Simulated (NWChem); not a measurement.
C2HF3; SMILES FC=C(F)F

All runs: NWChem. Pople sets run with spherical d functions. The geometry was optimised at PBE0/def2-SVP. Level: PBE/6-31G* with COSMO at NWChem's default radii, gas-phase geometry; rows give the dielectric constant.

| dielectric constant | electrostatic solvation energy (kcal/mol) | dipole in solution (D) |
|---|---|---|
| 2.4 | -0.7 | 1.06 |
| 7.6 | -1.1 | 1.12 |
| 20.7 | -1.2 | 1.15 |
| 37.5 | -1.2 | 1.15 |
| 46.7 | -1.2 | 1.15 |
